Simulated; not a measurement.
# CsBiICl: a short molecular-dynamics run

Aim: set CsBiICl (an element-swapped structure, 8 atoms, not relaxed) in motion for 40 steps of 1.5 fs under a Langevin thermostat at 1200 K, and see how temperature, energy and positions respond.

Method: DFT PBE, plane waves, PAW, scalar-relativistic, no spin polarisation.

### 1 The system as given

The cell holds 8 atoms (Bi2Cl2Cs2I2): a = 4.960 Å, b = 8.414 Å, c = 7.842 Å, α = 90.00°, β = 90.00°, γ = 72.86°.

Coordinates:

```cif
data_structure
_symmetry_space_group_name_H-M 'P 1'
_symmetry_Int_Tables_number 1
_cell_length_a 4.9602
_cell_length_b 8.4136
_cell_length_c 7.8423
_cell_angle_alpha 90.000
_cell_angle_beta 90.000
_cell_angle_gamma 72.856
_cell_volume 312.74
loop_
_atom_site_label
_atom_site_type_symbol
_atom_site_fract_x
_atom_site_fract_y
_atom_site_fract_z
_atom_site_occupancy
Cs1 Cs 0.39647 0.20706 0.25000 1
Cs2 Cs 0.60353 0.79294 0.75000 1
I1 I 0.29755 0.40490 0.75000 1
I2 I 0.70245 0.59510 0.25000 1
Bi1 Bi 0.88317 0.23366 0.75000 1
Bi2 Bi 0.11683 0.76634 0.25000 1
Cl1 Cl 0.00000 0.00000 0.50000 1
Cl2 Cl 0.00000 0.00000 0.00000 1
```

### 2 Molecular dynamics

Contents of input.yaml:

```yaml
crystal:
  lattice:
    - [4.960159, -1.5e-07, 0.0]
    - [2.48007925, -8.03977508, 0.0]
    - [0.0, 0.0, -7.842306]
  atoms:
    - { symbol: Cs, position: [0.39647, 0.20706, 0.25] }
    - { symbol: Cs, position: [0.60353, 0.79294, 0.75] }
    - { symbol: I, position: [0.29755, 0.4049, 0.75] }
    - { symbol: I, position: [0.70245, 0.5951, 0.25] }
    - { symbol: Bi, position: [0.88317, 0.23366, 0.75] }
    - { symbol: Bi, position: [0.11683, 0.76634, 0.25] }
    - { symbol: Cl, position: [0.0, 0.0, 0.5] }
    - { symbol: Cl, position: [0.0, 0.0, 0.0] }
kpoints:
  mp_grid: { grid: [3, 2, 2] }
magnetization:
  spin_polarized: false
scf:
  occupations: { method: gaussian, width: 0.1 }
  convergence: { dr2_threshold: 1.0e-06 }
  n_extra_bands: 32
hamiltonian:
  pseudopotentials: { kind: paw }
  xc: pbe
basis:
  ecutwfc: 420
md:
  timestep: 1.5
  n_steps: 40
  ensemble: nvt_langevin
  temperature: 1200.0
  initial_velocities: maxwell_boltzmann
  seed: 474769
```

On the command line:

```sh
$ dft run input.yaml --threads 2 --pin off --max-ram 2560MiB --backend cpu --events-out ev --progress --plain --runs-dir out
```

Output (excerpt; [...] marks lines left out):

```text
Warning: md: disabling space-group detection — thermal motion breaks the input geometry's symmetry, so no spatial operation reduces the k-mesh or symmetrises the density; time reversal is kept, so that k and −k are solved as one point where they differ and the mesh holds both, and exact [...]
Warning: scf.convergence.dr2_threshold = 1e-6 eV is looser than this run's default, which is 1e-7 eV or tighter. The error in the forces grows as the threshold's square root, so leave the key out unless less accurate forces are enough
Warning: RAYON_NUM_THREADS=2 ignored (pool sized by the plan → 2); use --threads N
scf.n_extra_bands = 32 over 48 filled bands (N_el = 96.0): the run solves 80 bands
[...]
Pseudopotentials: kind: paw
Pseudopotential: Cs, paw, valence charge 9, recommended cutoff 420 eV (normal), Cs.paw
Pseudopotential: I, paw, valence charge 17, recommended cutoff 420 eV (normal), I.paw
Pseudopotential: Bi, paw, valence charge 15, recommended cutoff 420 eV (normal), Bi.paw
Pseudopotential: Cl, paw, valence charge 7, recommended cutoff 420 eV (normal), Cl.paw
Functional definition: PBE
[...]
Crystal: 8 atoms, lattice volume = 312.740 Å³
Basis set: ecut = 420 eV, 6101 PW (Γ), exchange–correlation on 72×120×108 points (8 copies of the dense FFT grid, shifted against one another)
Bands: 80, of which v1, the nominal top of the filled ones, is band 48 counted from 1 (47 counted from 0)
Symmetry: 1 space group operations
k-points: 8 of 12 (time reversal used)
[...]
SCF iter   1: F=—  HF=-53323.069673 eV  |F-HF|=—  |Δ(HF+E_count)|=         —  Δρ=2.73e-3  dr2=7.45e-2  ethr=1.77e-3  ⟨swp⟩=8.6  Hψ=3605  notcnv=0  defer=95
[...]
md step     0: t =     0.00 fs  T =  1050.0 K  F+E_penalty+E_count = -53323.05798386 eV  E_kin = 1.085784 eV  (7 SCF iters)
[...]
md step    10: t =    15.00 fs  T =   762.4 K  F+E_penalty+E_count = -53322.97280888 eV  E_kin = 0.788377 eV  (5 SCF iters)
[...]
md step    20: t =    30.00 fs  T =   956.9 K  F+E_penalty+E_count = -53322.92640132 eV  E_kin = 0.989546 eV  (5 SCF iters)
[...]
md step    30: t =    45.00 fs  T =  1082.2 K  F+E_penalty+E_count = -53322.92294409 eV  E_kin = 1.119051 eV  (5 SCF iters)
[...]
md step    39: t =    58.50 fs  T =  1444.5 K  F+E_penalty+E_count = -53323.10772843 eV  E_kin = 1.493683 eV  (3 SCF iters)
[...]
md step    40: t =    60.00 fs  T =  1657.5 K  F+E_penalty+E_count = -53323.13994307 eV  E_kin = 1.714026 eV  (5 SCF iters)
SCF converged after 5 iterations
Free energy (F): -53323.139943 eV
[...]
E sigma→0 (E₀):  -53323.125415 eV
Entropy (-TS):   -0.029056 eV (-3.632 meV/atom)
Fermi energy:    7.514815 eV
[...]
--- Forces (eV/Å), atoms counted from 1 ---
  atom   1  Cs     0.09677915    -0.01336357    -0.03224785
  atom   2  Cs     0.33463801     0.06885902     0.12659942
  atom   3  I     -0.70370250    -1.67149133    -0.34282543
  atom   4  I     -0.40565784     1.48844838     0.23468775
  atom   5  Bi     0.64344550    -0.58864280    -0.67992485
  atom   6  Bi     0.38676725    -0.10733592    -0.15682499
  atom   7  Cl    -0.23411498     0.87781055     1.08030174
  atom   8  Cl    -0.11777506    -0.05434011    -0.22978862
[...]
--- MD trajectory: 40 steps, t = 0.0 → 60.0 fs ---
  final state: T = 1657.5 K   F+E_penalty+E_count = -53323.13994307 eV   E_kin = 1.714026 eV
```

Wall time 5.5 min (2 threads of Arm Neoverse N1, shared host); peak memory 0.76 GiB.

### 3 What the atoms did

One step in 3; energies are changes from step 0; msd is the mean square displacement from the start, the centre of mass held:

```csv
time (fs),T (K),potential energy change (meV/atom),msd Cl (Å²),msd Cs (Å²),msd Bi (Å²),msd I (Å²)
0.0,1050,0.0,0.000,0.000,0.000,0.000
4.5,960,2.6,0.002,0.001,0.000,0.000
9.0,846,6.1,0.005,0.002,0.001,0.000
13.5,672,9.5,0.010,0.005,0.002,0.001
18.0,836,12.5,0.017,0.007,0.003,0.001
22.5,1174,14.3,0.025,0.011,0.005,0.003
27.0,1083,15.3,0.035,0.015,0.008,0.005
31.5,946,17.3,0.048,0.019,0.011,0.007
36.0,831,19.9,0.061,0.023,0.015,0.009
40.5,946,20.4,0.077,0.028,0.019,0.012
45.0,1082,16.9,0.092,0.034,0.022,0.015
49.5,1086,9.8,0.104,0.040,0.026,0.020
54.0,1181,3.2,0.118,0.046,0.029,0.025
58.5,1444,-6.2,0.130,0.054,0.034,0.031
60.0,1658,-10.2,0.134,0.057,0.036,0.033
```

time (fs), T (K) and a bar:
```
      0.0       1050 ############
      3.0       1017 ###########
      4.5        960 #########
      7.5        786 ###
     10.5        798 ####
     13.5        672 
     15.0        762 ###
     18.0        836 #####
     21.0       1140 ##############
     24.0       1278 ##################
     25.5       1244 #################
     28.5       1080 ############
     31.5        946 ########
     34.5        811 ####
     36.0        831 #####
     39.0        937 ########
     42.0       1060 ############
     45.0       1082 ############
     46.5        990 ##########
     49.5       1086 #############
     52.5       1172 ###############
     55.5       1149 ###############
     57.0       1334 ####################
     60.0       1658 ##############################
```

### 4 Frames from the trajectory

Extended XYZ, with forces in eV/Å:

```xyz
8
Lattice="4.960 0.000 0.000 2.480 -8.040 0.000 0.000 0.000 -7.842" Properties=species:S:1:pos:R:3:forces:R:3 pbc="T T T" time_fs=7.5 T=786 dE=0.0389
Cs    2.477   -1.652   -1.930    0.016   -0.187   -0.006
Cs    4.939   -6.336   -5.873    0.035    0.176   -0.001
I     2.485   -3.251   -5.890   -0.131   -1.524   -0.031
I     4.970   -4.801   -1.960   -0.001    1.491    0.011
Bi    4.952   -1.893   -5.869    0.107   -1.040   -0.187
Bi    2.491   -6.178   -1.983    0.004    0.856   -0.025
Cl    0.004   -0.028   -3.982   -0.018    0.215    0.227
Cl    0.030    0.032    0.025   -0.013    0.012    0.011
8
Lattice="4.960 0.000 0.000 2.480 -8.040 0.000 0.000 0.000 -7.842" Properties=species:S:1:pos:R:3:forces:R:3 pbc="T T T" time_fs=15.0 T=762 dE=0.0852
Cs    2.477   -1.642   -1.903    0.021   -0.181   -0.007
Cs    4.926   -6.301   -5.880    0.066    0.160    0.016
I     2.499   -3.246   -5.898   -0.262   -1.565   -0.060
I     4.980   -4.817   -1.971   -0.010    1.499    0.002
Bi    4.948   -1.908   -5.854    0.220   -1.105   -0.372
Bi    2.505   -6.183   -2.002    0.034    0.741   -0.002
Cl   -0.011   -0.056   -4.024   -0.045    0.428    0.434
Cl    0.065    0.064    0.054   -0.024    0.024   -0.011
8
Lattice="4.960 0.000 0.000 2.480 -8.040 0.000 0.000 0.000 -7.842" Properties=species:S:1:pos:R:3:forces:R:3 pbc="T T T" time_fs=22.5 T=1174 dE=0.1145
Cs    2.477   -1.627   -1.883    0.027   -0.169   -0.008
Cs    4.919   -6.273   -5.887    0.096    0.145    0.036
I     2.515   -3.238   -5.935   -0.484   -1.655   -0.127
I     5.000   -4.823   -1.984   -0.086    1.502   -0.007
Bi    4.942   -1.933   -5.842    0.441   -1.035   -0.457
Bi    2.519   -6.182   -2.025    0.128    0.594    0.073
Cl   -0.028   -0.077   -4.053   -0.080    0.569    0.571
Cl    0.104    0.089    0.092   -0.043    0.049   -0.080
8
Lattice="4.960 0.000 0.000 2.480 -8.040 0.000 0.000 0.000 -7.842" Properties=species:S:1:pos:R:3:forces:R:3 pbc="T T T" time_fs=30.0 T=957 dE=0.1316
Cs    2.476   -1.620   -1.866    0.035   -0.147   -0.008
Cs    4.910   -6.249   -5.891    0.127    0.119    0.060
I     2.523   -3.241   -5.984   -0.665   -1.744   -0.212
I     5.024   -4.830   -1.994   -0.184    1.527   -0.004
Bi    4.937   -1.969   -5.833    0.633   -0.911   -0.538
Bi    2.531   -6.175   -2.054    0.234    0.385    0.118
Cl   -0.052   -0.113   -4.080   -0.112    0.723    0.732
Cl    0.142    0.114    0.127   -0.068    0.048   -0.149
8
Lattice="4.960 0.000 0.000 2.480 -8.040 0.000 0.000 0.000 -7.842" Properties=species:S:1:pos:R:3:forces:R:3 pbc="T T T" time_fs=37.5 T=941 dE=0.1636
Cs    2.478   -1.623   -1.850    0.047   -0.121    0.000
Cs    4.901   -6.237   -5.886    0.173    0.101    0.085
I     2.534   -3.257   -6.015   -0.841   -1.811   -0.277
I     5.051   -4.833   -1.996   -0.350    1.538    0.011
Bi    4.936   -1.999   -5.823    0.812   -0.885   -0.743
Bi    2.537   -6.168   -2.083    0.387    0.236    0.099
Cl   -0.049   -0.161   -4.109   -0.137    0.957    0.984
Cl    0.180    0.151    0.142   -0.091   -0.014   -0.160
8
Lattice="4.960 0.000 0.000 2.480 -8.040 0.000 0.000 0.000 -7.842" Properties=species:S:1:pos:R:3:forces:R:3 pbc="T T T" time_fs=45.0 T=1082 dE=0.1350
Cs    2.470   -1.624   -1.832    0.069   -0.092   -0.007
Cs    4.883   -6.228   -5.870    0.239    0.089    0.111
I     2.541   -3.285   -6.054   -0.889   -1.816   -0.329
I     5.071   -4.825   -1.983   -0.412    1.524    0.062
Bi    4.940   -2.027   -5.822    0.843   -0.824   -0.819
Bi    2.548   -6.160   -2.112    0.421    0.129    0.037
Cl   -0.047   -0.181   -4.140   -0.164    1.060    1.113
Cl    0.231    0.184    0.157   -0.107   -0.069   -0.169
8
Lattice="4.960 0.000 0.000 2.480 -8.040 0.000 0.000 0.000 -7.842" Properties=species:S:1:pos:R:3:forces:R:3 pbc="T T T" time_fs=52.5 T=1172 dE=0.0442
Cs    2.457   -1.633   -1.811    0.085   -0.054   -0.018
Cs    4.862   -6.230   -5.840    0.298    0.084    0.126
I     2.546   -3.322   -6.096   -0.859   -1.760   -0.353
I     5.087   -4.811   -1.973   -0.429    1.499    0.134
Bi    4.948   -2.050   -5.831    0.799   -0.722   -0.776
Bi    2.556   -6.147   -2.140    0.418    0.030   -0.047
Cl   -0.055   -0.186   -4.159   -0.193    1.009    1.127
Cl    0.261    0.208    0.177   -0.119   -0.085   -0.192
8
Lattice="4.960 0.000 0.000 2.480 -8.040 0.000 0.000 0.000 -7.842" Properties=species:S:1:pos:R:3:forces:R:3 pbc="T T T" time_fs=60.0 T=1658 dE=-0.0820
Cs    2.448   -1.645   -1.791    0.097   -0.013   -0.032
Cs    4.843   -6.232   -5.800    0.335    0.069    0.127
I     2.548   -3.359   -6.129   -0.704   -1.671   -0.343
I     5.107   -4.794   -1.964   -0.406    1.488    0.235
Bi    4.967   -2.074   -5.847    0.643   -0.589   -0.680
Bi    2.569   -6.128   -2.170    0.387   -0.107   -0.157
Cl   -0.095   -0.183   -4.172   -0.234    0.878    1.080
Cl    0.291    0.210    0.205   -0.118   -0.054   -0.230
```

### 5 What came out

| quantity | value |
| --- | --- |
| length | 40 steps of 1.5 fs |
| temperature, first and last step | 1050 and 1658 K |
| temperature, second half | mean 1078 K, from 811 to 1658 K |
| potential energy, second half | +12 meV/atom from the start |
| mean square displacement, second half | Cl 0.090, Cs 0.035, Bi 0.022, I 0.017 Å² |

**Reading.** Against a set 1200 K the second half averages 1078 K, going from 957 to 1658 K over that half. Settings off the usual here: scf.convergence.dr2_threshold, scf.n_extra_bands. 60 fs on 8 atoms is far too short and small for converged averages.
